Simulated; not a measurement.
**AlH₃BrCl: a reaction over two bond lengths**

Aim: map the energy of the system AlBrH₂ + ClH over two coordinates, and find its wells, ridges and stiffness.

The runs use an electronic-structure code; RHF/def2-SVP.

**1. Reference: AlH3BrCl by itself**

Contents of input.yaml:

```yaml
crystal:
  periodic: [false, false, false]
  atoms:
    - { symbol: Al, position_ang: [-0.595572, -0.404815, -0.539108] }
    - { symbol: Br, position_ang: [2.177266, -0.380714, -0.065921] }
    - { symbol: H, position_ang: [-0.846434, 0.382107, -1.889228] }
    - { symbol: H, position_ang: [-1.177465, -1.749981, 0.057403] }
    - { symbol: H, position_ang: [1.037877, 0.811432, 1.047913] }
    - { symbol: Cl, position_ang: [-0.595572, 1.341969, 1.389041] }
basis:
  gaussian: { orbitals: def2-SVP }
hamiltonian:
  xc: hf
output:
  forces: true
relax:
  f_tol: 0.02
  max_steps: 120
  constraints:
    - { distance: [0, 5] }
    - { distance: [1, 4] }
    - { distance: [0, 1] }
    - { distance: [4, 5] }
  escape_saddle: false
```

Command:

```
> dft run input.yaml --threads 1 --pin off --max-ram 2560MiB --backend cpu --events-out ev --progress --plain --runs-dir out
```

Standard output, shortened:

```text
Warning: RAYON_NUM_THREADS=1 ignored (pool sized by the plan → 1); use --threads N
[...]
Functional definition: HF
[...]
835 factors; integrals over basis functions are off by at most 3.3e-4 eV
[...]
mean field -89118.68413911 eV, -3275.0512352987 hartree, gradient 3.1e-5 eV, S^2 0.000000; 0 other end points of the search recorded, 0 dependent functions left out
[...]
reference -89118.68413911 eV, -3275.0512352987 hartree; 34, 34 occupied and 49, 49 virtual orbitals, 835 factors
relax step   1: F+E_penalty+E_count = -89118.68413911 eV  Δ(F+E_penalty+E_count) = +0.000e0 eV  max|allowed force component| = 3.709e-1 eV/Å  Δτ_max = 0.0000 Å  (33 SCF iters, accepted)
[...]
relax step   3: F+E_penalty+E_count = -89118.70357213 eV  Δ(F+E_penalty+E_count) = -1.923e-2 eV  max|allowed force component| = 4.232e-2 eV/Å  Δτ_max = 0.1000 Å  (35 SCF iters, accepted)
[...]
relax step   4: F+E_penalty+E_count = -89118.70375928 eV  Δ(F+E_penalty+E_count) = -1.871e-4 eV  max|allowed force component| = 3.639e-3 eV/Å  Δτ_max = 0.0052 Å  (27 SCF iters, accepted)
  distance Al 0 - Cl 5 held at 2.601733 Å   reaction = +1.0145e0 eV/Å
  distance Br 1 - H 4 held at 1.989986 Å   reaction = +1.5957e0 eV/Å
  distance Al 0 - Br 1 held at 2.813026 Å   reaction = +1.0611e0 eV/Å
  distance H 4 - Cl 5 held at 1.750998 Å   reaction = +2.2702e0 eV/Å
835 factors; integrals over basis functions are off by at most 3.3e-4 eV
[...]
mean field -89118.70375928 eV, -3275.0519563264 hartree, gradient 8.5e-6 eV, S^2 0.000000; 1 other end points of the search recorded, 0 dependent functions left out
[...]
reference -89118.70375928 eV, -3275.0519563264 hartree; 34, 34 occupied and 49, 49 virtual orbitals, 835 factors
Total energy: -89118.70375928 eV, -3275.0519563264 hartree
Atom 0 at    -0.614962    -0.414962    -0.555705 Å, force     1.060076     0.696781     0.938098 eV/Å
Atom 1 at     2.154045    -0.376170    -0.061527 Å, force    -1.909038     0.956848     0.738407 eV/Å
Atom 2 at    -0.858414     0.363423    -1.879716 Å, force    -0.003639    -0.002490     0.000034 eV/Å
Atom 3 at    -1.171603    -1.740533     0.036915 Å, force    -0.002774     0.000766    -0.003097 eV/Å
Atom 4 at     1.072797     0.834106     1.090072 Å, force    -1.277535    -0.322221    -0.559726 eV/Å
Atom 5 at    -0.581764     1.334134     1.370061 Å, force     2.132909    -1.329683    -1.113717 eV/Å
Dipole moment:    -0.304444    -0.081061    -0.138766 e Å
```

It took 6.6 s on 1 thread of AMD EPYC 7R43 (Zen 3), shared host; peak memory 0.17 GiB.

Relaxation path:

```csv
step,energy from step 1 (eV),largest force component (eV/Å)
1,0.0000,0.3709
2,-0.0002,0.1553
3,-0.0194,0.0423
4,-0.0196,0.0036
```

Bond lengths before and after, largest changes first:

```csv
bond,before (Å),after (Å),change (Å)
Al1–H3,1.583,1.555,-0.028
Al1–H4,1.582,1.555,-0.027
Al1–Cl6,2.602,2.602,+0.000
Al1–Br2,2.813,2.813,+0.000
```

**2. Plan of the scan**

The axes are (1) distance Br2–H5 (bond that forms): 13 values from 1.359 to 2.559 Å; (2) distance H5–Cl6 (bond that breaks): 13 values from 1.197 to 2.397 Å.

Relaxed at each point: all other coordinates. Energies count from a guessed transition structure relaxed with its forming and breaking bonds held. Points are written as (first, second).

Of the runs on the grid, 3 are shown in the steps below; the others differ only in the two coordinates.

**3. Grid point (1.413 Å, 1.809 Å)**

Contents of input.yaml:

```yaml
crystal:
  periodic: [false, false, false]
  atoms:
    - { symbol: Al, position_ang: [-0.712128, -0.273314, -0.416189] }
    - { symbol: Br, position_ang: [2.046369, -0.18715, 0.128436] }
    - { symbol: H, position_ang: [-0.823634, 0.356202, -1.842375] }
    - { symbol: H, position_ang: [-1.130545, -1.708803, 0.038811] }
    - { symbol: H, position_ang: [1.14761, 0.617093, 0.864638] }
    - { symbol: Cl, position_ang: [-0.527572, 1.19597, 1.22678] }
basis:
  gaussian: { orbitals: def2-SVP }
hamiltonian:
  xc: hf
output:
  forces: true
relax:
  f_tol: 0.02
  max_steps: 50
  escape_saddle: false
  constraints: [{ distance: [1, 4] }, { distance: [4, 5] }]
scf:
  lower_state_search: "off"
```

Command:

```
> dft run input.yaml --threads 1 --pin off --max-ram 2560MiB --backend cpu --events-out ev --progress --plain --runs-dir out
```

Standard output, shortened:

```text
Warning: RAYON_NUM_THREADS=1 ignored (pool sized by the plan → 1); use --threads N
[...]
[... 1 set-up line as earlier in the session ...]
[...]
841 factors; integrals over basis functions are off by at most 3.4e-4 eV
[...]
mean field -89119.65359558 eV, -3275.0868621667 hartree, gradient 6.9e-7 eV, S^2 0.000000; 0 other end points of the search recorded, 0 dependent functions left out
[...]
reference -89119.65359558 eV, -3275.0868621667 hartree; 34, 34 occupied and 49, 49 virtual orbitals, 841 factors
relax step   1: F+E_penalty+E_count = -89119.65359558 eV  Δ(F+E_penalty+E_count) = +0.000e0 eV  max|allowed force component| = 8.493e-2 eV/Å  Δτ_max = 0.0000 Å  (22 SCF iters, accepted)
[...]
relax step   3: F+E_penalty+E_count = -89119.65644393 eV  Δ(F+E_penalty+E_count) = -9.742e-4 eV  max|allowed force component| = 2.728e-2 eV/Å  Δτ_max = 0.0178 Å  (26 SCF iters, accepted)
[...]
relax step   4: F+E_penalty+E_count = -89119.65665635 eV  Δ(F+E_penalty+E_count) = -2.124e-4 eV  max|allowed force component| = 5.135e-3 eV/Å  Δτ_max = 0.0104 Å  (15 SCF iters, accepted)
  distance Br 1 - H 4 held at 1.413000 Å   reaction = -1.8605e0 eV/Å
  distance H 4 - Cl 5 held at 1.809000 Å   reaction = -1.7968e0 eV/Å
Total energy: -89119.65665635 eV, -3275.0869746480 hartree
Atom 0 at    -0.740591    -0.267953    -0.414948 Å, force    -0.002089    -0.003200    -0.003853 eV/Å
Atom 1 at     2.093230    -0.171879     0.152846 Å, force     1.232006    -1.034895    -0.935023 eV/Å
Atom 2 at    -0.841661     0.349736    -1.846877 Å, force     0.000936     0.000822     0.005135 eV/Å
Atom 3 at    -1.147761    -1.709822     0.029346 Å, force     0.001533     0.004836     0.001478 eV/Å
Atom 4 at     1.158187     0.614122     0.863103 Å, force     0.436865     0.466671     0.583546 eV/Å
Atom 5 at    -0.521304     1.185794     1.216631 Å, force    -1.669251     0.565766     0.348716 eV/Å
Dipole moment:    -0.036488    -0.086814    -0.101250 e Å
Checks for a lower state left out: stability, starts, cluster_reference, orbital_swaps, neighbouring_geometries, increment
```

It took 5.4 s on 1 thread of AMD EPYC 7R43 (Zen 3), shared host; peak memory 0.18 GiB.

The steps of the relaxation:

```csv
step,energy from step 1 (eV),largest force component (eV/Å)
1,0.0000,0.0849
2,-0.0019,0.0510
3,-0.0028,0.0273
4,-0.0031,0.0051
```

Bond lengths before and after, largest changes first:

```csv
bond,before (Å),after (Å),change (Å)
Al1–Br2,2.813,2.892,+0.079
Al1–Cl6,2.212,2.196,-0.016
Al1–H3,1.563,1.563,-0.000
Al1–H4,1.563,1.563,-0.000
Br2–H5,1.413,1.413,+0.000
```

On the map this point reads −22 kcal/mol.

**4. Point (2.559 Å, 1.251 Å)**

Contents of input.yaml:

```yaml
crystal:
  periodic: [false, false, false]
  atoms:
    - { symbol: Al, position_ang: [-0.342775, -0.536812, -0.645177] }
    - { symbol: Br, position_ang: [1.949281, -0.538757, -0.273371] }
    - { symbol: H, position_ang: [-0.849454, 0.351954, -1.831469] }
    - { symbol: H, position_ang: [-1.153471, -1.693594, 0.031985] }
    - { symbol: H, position_ang: [0.812949, 1.095344, 1.335027] }
    - { symbol: Cl, position_ang: [-0.416432, 1.321865, 1.383105] }
basis:
  gaussian: { orbitals: def2-SVP }
hamiltonian:
  xc: hf
output:
  forces: true
relax:
  f_tol: 0.02
  max_steps: 50
  escape_saddle: false
  constraints: [{ distance: [1, 4] }, { distance: [4, 5] }]
scf:
  lower_state_search: "off"
```

Command:

```
> dft run input.yaml --threads 1 --pin off --max-ram 2560MiB --backend cpu --events-out ev --progress --plain --runs-dir out
```

Standard output, shortened:

```text
Warning: RAYON_NUM_THREADS=1 ignored (pool sized by the plan → 1); use --threads N
[...]
[... 1 set-up line as earlier in the session ...]
[...]
837 factors; integrals over basis functions are off by at most 2.6e-4 eV
[...]
mean field -89120.22858597 eV, -3275.1079926739 hartree, gradient 6.6e-6 eV, S^2 0.000000; 0 other end points of the search recorded, 0 dependent functions left out
[...]
reference -89120.22858597 eV, -3275.1079926739 hartree; 34, 34 occupied and 49, 49 virtual orbitals, 837 factors
relax step   1: F+E_penalty+E_count = -89120.22858597 eV  Δ(F+E_penalty+E_count) = +0.000e0 eV  max|allowed force component| = 4.053e-2 eV/Å  Δτ_max = 0.0000 Å  (20 SCF iters, accepted)
[...]
relax step   4: F+E_penalty+E_count = -89120.22697906 eV  Δ(F+E_penalty+E_count) = +2.083e-3 eV  max|allowed force component| = 9.095e-2 eV/Å  Δτ_max = 0.0300 Å  (21 SCF iters, rejected (line search))
[...]
relax step   5: F+E_penalty+E_count = -89120.22951672 eV  Δ(F+E_penalty+E_count) = -4.548e-4 eV  max|allowed force component| = 1.265e-2 eV/Å  Δτ_max = 0.0094 Å  (16 SCF iters, accepted)
  distance Br 1 - H 4 held at 2.559000 Å   reaction = -3.3357e-1 eV/Å
  distance H 4 - Cl 5 held at 1.251000 Å   reaction = -1.2612e0 eV/Å
Total energy: -89120.22951672 eV, -3275.1080268784 hartree
Atom 0 at    -0.337754    -0.544037    -0.652289 Å, force    -0.003860    -0.007634    -0.009009 eV/Å
Atom 1 at     1.949376    -0.541448    -0.276307 Å, force     0.149388    -0.209822    -0.205953 eV/Å
Atom 2 at    -0.848468     0.353048    -1.829385 Å, force    -0.002314    -0.001099    -0.009393 eV/Å
Atom 3 at    -1.152380    -1.691788     0.033421 Å, force    -0.003456    -0.008780    -0.002395 eV/Å
Atom 4 at     0.807496     1.091225     1.329611 Å, force     1.090425    -0.027117     0.148132 eV/Å
Atom 5 at    -0.418172     1.333001     1.395049 Å, force    -1.230183     0.254452     0.078617 eV/Å
Dipole moment:    -0.160729     0.191260     0.183727 e Å
Checks for a lower state left out: stability, starts, cluster_reference, orbital_swaps, neighbouring_geometries, increment
```

It took 6.2 s on 1 thread of AMD EPYC 7R43 (Zen 3), shared host; peak memory 0.18 GiB.

Energy on the map's scale: −35 kcal/mol.

**5. The run at (2.314 Å, 1.702 Å)**

Contents of input.yaml:

```yaml
crystal:
  periodic: [false, false, false]
  atoms:
    - { symbol: Al, position_ang: [-0.413583, -0.412749, -0.520543] }
    - { symbol: Br, position_ang: [1.985023, -0.523945, -0.251279] }
    - { symbol: H, position_ang: [-0.822797, 0.370597, -1.812357] }
    - { symbol: H, position_ang: [-1.127646, -1.680558, 0.05621] }
    - { symbol: H, position_ang: [1.026107, 0.970392, 1.232645] }
    - { symbol: Cl, position_ang: [-0.647006, 1.27626, 1.295424] }
basis:
  gaussian: { orbitals: def2-SVP }
hamiltonian:
  xc: hf
output:
  forces: true
relax:
  f_tol: 0.02
  max_steps: 50
  escape_saddle: false
  constraints: [{ distance: [1, 4] }, { distance: [4, 5] }]
scf:
  lower_state_search: "off"
```

Command:

```
> dft run input.yaml --threads 1 --pin off --max-ram 2560MiB --backend cpu --events-out ev --progress --plain --runs-dir out
```

Standard output, shortened:

```text
Warning: RAYON_NUM_THREADS=1 ignored (pool sized by the plan → 1); use --threads N
[...]
[... 1 set-up line as earlier in the session ...]
[...]
841 factors; integrals over basis functions are off by at most 3.0e-4 eV
[...]
mean field -89118.87956960 eV, -3275.0584172367 hartree, gradient 1.1e-6 eV, S^2 0.000000; 0 other end points of the search recorded, 0 dependent functions left out
[...]
reference -89118.87956960 eV, -3275.0584172367 hartree; 34, 34 occupied and 49, 49 virtual orbitals, 841 factors
relax step   1: F+E_penalty+E_count = -89118.87956960 eV  Δ(F+E_penalty+E_count) = +0.000e0 eV  max|allowed force component| = 1.585e-1 eV/Å  Δτ_max = 0.0000 Å  (24 SCF iters, accepted)
[...]
relax step   5: F+E_penalty+E_count = -89118.88726340 eV  Δ(F+E_penalty+E_count) = -1.051e-3 eV  max|allowed force component| = 3.096e-2 eV/Å  Δτ_max = 0.0112 Å  (18 SCF iters, accepted)
[...]
relax step   6: F+E_penalty+E_count = -89118.88753519 eV  Δ(F+E_penalty+E_count) = -2.718e-4 eV  max|allowed force component| = 4.469e-3 eV/Å  Δτ_max = 0.0089 Å  (15 SCF iters, accepted)
  distance Br 1 - H 4 held at 2.313999 Å   reaction = +5.4059e-1 eV/Å
  distance H 4 - Cl 5 held at 1.702000 Å   reaction = +4.1514e0 eV/Å
Total energy: -89118.88753519 eV, -3275.0587099666 hartree
Atom 0 at    -0.403222    -0.439570    -0.548293 Å, force    -0.004469    -0.001670    -0.002565 eV/Å
Atom 1 at     1.966448    -0.514353    -0.243777 Å, force    -0.215704     0.350638     0.349707 eV/Å
Atom 2 at    -0.832740     0.369136    -1.818775 Å, force     0.002167    -0.001079     0.002843 eV/Å
Atom 3 at    -1.138060    -1.685160     0.052650 Å, force     0.002703     0.002534    -0.000449 eV/Å
Atom 4 at     1.041599     0.987583     1.254033 Å, force    -3.871324     0.367701    -0.227954 eV/Å
Atom 5 at    -0.633927     1.282361     1.304262 Å, force     4.086628    -0.718123    -0.121582 eV/Å
Dipole moment:    -0.013088     0.215474     0.234394 e Å
Checks for a lower state left out: stability, starts, cluster_reference, orbital_swaps, neighbouring_geometries, increment
```

Wall time 8.3 s (1 thread of AMD EPYC 7R43 (Zen 3), shared host); peak memory 0.18 GiB.

Step by step:

```csv
step,energy from step 1 (eV),largest force component (eV/Å)
1,0.0000,0.1585
2,-0.0019,0.1264
3,-0.0066,0.0571
4,-0.0061,0.1109
5,-0.0077,0.0310
6,-0.0080,0.0045
```

Bond lengths before and after, largest changes first:

```csv
bond,before (Å),after (Å),change (Å)
Al1–Cl6,2.491,2.540,+0.049
Al1–Br2,2.416,2.390,-0.026
Al1–H4,1.565,1.566,+0.001
Al1–H3,1.565,1.566,+0.001
```

Energy on the map's scale: −4.2 kcal/mol.

**6. All points together**

169 points were computed. Energies in kcal/mol, from a guessed transition structure relaxed with its forming and breaking bonds held:

```csv
"distance H5–Cl6 (bond that breaks) (Å) ↓, distance Br2–H5 (bond that forms) (Å) →",1.359,1.413,1.487,1.571,1.663,1.761,1.864,1.971,2.082,2.197,2.314,2.435,2.559
2.397,−33,−34,−33,−29,−22,−13,−3,8,19,29,39,47,55
2.273,−32,−33,−32,−28,−21,−13,−3,7,17,27,35,43,49
2.152,−30,−31,−31,−27,−21,−13,−4,5,14,23,30,36,41
2.035,−27,−29,−29,−26,−20,−13,−5,3,11,18,23,28,32
1.920,−23,−26,−27,−24,−20,−14,−8,−1,5,11,15,19,21
1.809,−19,−22,−24,−23,−20,−16,−11,−6,−1,3,6,8,10
1.702,−13,−17,−20,−21,−20,−17,−14,−11,−8,−6,−4,−3,−2
1.599,−5,−10,−15,−18,−19,−19,−18,−17,−16,−15,−14,−14,−13
1.501,5,−2,−10,−15,−18,−20,−21,−22,−22,−23,−23,−23,−23
1.409,17,8,−2,−10,−16,−20,−23,−26,−27,−29,−30,−30,−31
1.325,32,20,8,−3,−11,−18,−23,−26,−29,−31,−33,−34,−35
1.251,49,36,20,7,−4,−12,−19,−24,−28,−30,−32,−34,−35
1.197,65,50,32,17,5,−5,−13,−19,−23,−27,−29,−31,−32
```

On the same grid, dipole moment (D):

```tsv
distance H5–Cl6 (bond that breaks) (Å) ↓, distance Br2–H5 (bond that forms) (Å) →	1.359	1.413	1.487	1.571	1.663	1.761	1.864	1.971	2.082	2.197	2.314	2.435	2.559
2.397	0.76	0.72	0.81	0.91	0.97	1.20	1.25	1.44	1.69	2.00	2.34	2.73	3.14
2.273	0.73	0.67	0.69	0.79	0.88	0.94	1.12	1.35	1.61	1.92	2.25	2.62	3.00
2.152	0.78	0.74	0.63	0.73	0.71	0.91	1.03	1.24	1.49	1.78	2.11	2.47	2.82
2.035	1.79	0.80	0.61	0.59	0.69	0.76	0.92	1.09	1.34	1.63	1.96	2.30	2.60
1.920	1.10	0.73	0.58	0.55	0.57	0.64	0.75	0.93	1.19	1.49	1.80	2.11	2.37
1.809	0.83	0.66	0.53	0.48	0.43	0.46	0.58	0.80	1.06	1.36	1.66	1.92	2.14
1.702	0.73	0.60	0.46	0.34	0.24	0.27	0.46	0.73	1.00	1.27	1.53	1.76	1.97
1.599	0.65	0.52	0.38	0.21	0.02	0.22	0.46	0.72	1.00	1.20	1.42	1.61	1.80
1.501	0.57	0.48	0.32	0.20	0.21	0.36	0.55	0.76	0.99	1.13	1.36	1.50	1.71
1.409	0.56	0.46	0.40	0.38	0.44	0.52	0.64	0.80	0.93	1.07	1.26	1.41	1.65
1.325	0.61	0.57	0.55	0.56	0.62	0.67	0.73	0.84	0.93	1.03	1.16	1.34	1.55
1.251	0.71	0.70	0.71	0.73	0.76	0.78	0.81	0.86	0.91	1.02	1.16	1.33	1.49
1.197	0.82	0.82	0.84	0.84	0.86	0.85	0.87	0.87	0.95	1.00	1.12	1.26	1.40
```

Energy (kcal/mol) at eleven even steps along the easiest path on the interpolated surface, from its minimum near (1.413 Å, 2.397 Å): −34, −33, −30, −26, −22, −20, −24, −28, −32, −34, −36.

**7. What came out**

| quantity | value |
| --- | --- |
| lowest point | (2.559 Å, 1.251 Å), −35 kcal/mol |
| highest computed point | (1.359 Å, 1.197 Å), 101 kcal/mol above the lowest |
| dipole moment (D) | 0.02 at (1.663 Å, 1.599 Å) to 3.14 at (2.559 Å, 2.397 Å); 1.49 at the lowest point |
| time for the whole task | 19 min on 1 thread, shared host |

**Reading.** The lowest computed point is at (2.559 Å, 1.251 Å), −35 kcal/mol from a guessed transition structure relaxed with its forming and breaking bonds held. It lies at the edge of the scanned range, so the true minimum may lie outside. The highest computed point, (1.359 Å, 1.197 Å), lies 101 kcal/mol above the lowest. Two valleys reach the map's edge, at (1.413 Å, 2.397 Å) and at (2.559 Å, 1.251 Å). On the interpolated surface the pass between them lies about 15 kcal/mol above the first of these points and 16 kcal/mol above the second. The reference is spin-restricted, so regions with a bond pulled apart lie too high.
